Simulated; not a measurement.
# WNH (singlet): from Hartree-Fock to the top rungs, def2-SVP

The task here is to estimate one member of a computed series from the others.

Computed with an electronic-structure code, Gaussian basis. Level: def2-SVP, core rule «outside noble gas», up to 5 orbitals frozen.

To be run: UHF; CCSD(T) on RHF; CCSD(T) on UHF; CISD; CCSDT(Q) on RHF; CCSDT(Q) on UHF.

22 further runs of the same task are left out: 1 for a known fault of the program, 8 that didn't finish, 13 set aside as unsound or not needed. Runs told in other sessions of the task aren't counted.

### The geometry

The geometry is a PBE0/def2-TZVP stationary point (not a proven minimum) of the parent state, kept for this charge and spin. No spin-orbit coupling is included. Elements past krypton take def2 core potentials.

3 atoms, charge 0, spin multiplicity 1.

Atoms are counted from 1 here; the program's logs count them from 0.

Bond lengths: W1–N2 1.692 Å, N2–H3 1.008 Å. Angles: W1–N2–H3 180.0°.

The first run:

File in.yaml:

```yaml
crystal:
  periodic: [false, false, false]
  atoms:
    - {symbol: W, position_ang: [0.000000, 0.000000, -1.464300]}
    - {symbol: N, position_ang: [0.000000, 0.000000, 0.228100]}
    - {symbol: H, position_ang: [0.000000, 0.000000, 1.236200]}
basis:
  gaussian: {orbitals: def2-SVP}
magnetization: {spin_polarized: true, initial_magnetization: 0}
hamiltonian: {xc: hf}
output: {orbitals: {seedname: orbitals}}
```

Started as:

```
$ dft run in.yaml --threads 1 --pin off --events-out ev --progress --plain --max-ram 2393MiB
```

Among the steps run: UHF; CCSD(T) on RHF; CCSD(T) on UHF; CISD; CCSDT(Q) on RHF; CCSDT(Q) on UHF.

One of the session's tables, all rows but one given; the rest of the session is left out.

It belongs to the step «Misses and costs». 

| method | from RCCSDT(Q) (kcal/mol) |
| --- | --- |
| RHF | +220.40 |
| UHF | +203.40 |
| RMP2 | +12.01 |
| UMP2 | -0.78 |
| RCCSD | ? |
| UCCSD | -2.07 |
| RCCSD(T) | +1.15 |
| UCCSD(T) | -16.40 |
| RCCSDT | +0.91 |
| UCCSDT | -19.20 |
| RCCSDT(Q) | 0 |
| UCCSDT(Q) | -20.22 |

Q: Estimate the row for RCCSD from the others.

The run gave: from RCCSDT(Q) (kcal/mol): +13.88. In the column «from RCCSDT(Q) (kcal/mol)» it lies between RMP2 (+12.01) and UHF (+203.40).

Not comparable, so not listed: CISD (they don't share determinant, frozen orbitals or solution with the rows shown, or repeat one).

The program flags UCCSD(T), UCCSDT(Q) as in doubt (see the logs), so read those rows with care; the flags are large difference, large orbital response, other amplitudes.

Caveats from the session: The determinant of HF (⟨S²⟩ 1.00) is far from a pure spin state, so its energy mixes those of several spin states; that is harmless only where they are near-degenerate. The determinant of CCSD(T) (⟨S²⟩ 1.00) is far from a pure spin state, so its energy mixes those of several spin states; high orders of coupled cluster remove much of that, low ones don't. The determinant of CCSDT(Q) (⟨S²⟩ 1.00) is far from a pure spin state, so its energy mixes those of several spin states; high orders of coupled cluster remove much of that, low ones don't. The program flags UCCSD(T), UCCSDT(Q) as in doubt, so read those rows with care; the flags are large difference, large orbital response, other amplitudes. Warnings: restricted reference is unstable; spin contamination; large T1 diagnostic. Restricted and unrestricted rows rest on different reference determinants; a gap between their highest levels can come from leftover correlation error, from unlike frozen cores or from another state. Warnings in the runs' records: large orbital response.

Run times: 6 timed runs behind this (inputs of 3 atoms) took 2.2 s to 2.2 min of wall time each (median 15 s), on one thread of Arm Neoverse V1. Of these: CCSD(T)/def2-SVP (2 runs), 4 to 32 s each; CCSDT(Q)/def2-SVP (2 runs), 26 s to 2.2 min each. The times give a sense of scale, and aren't a controlled comparison. The hosts were shared, and the program was a development build.
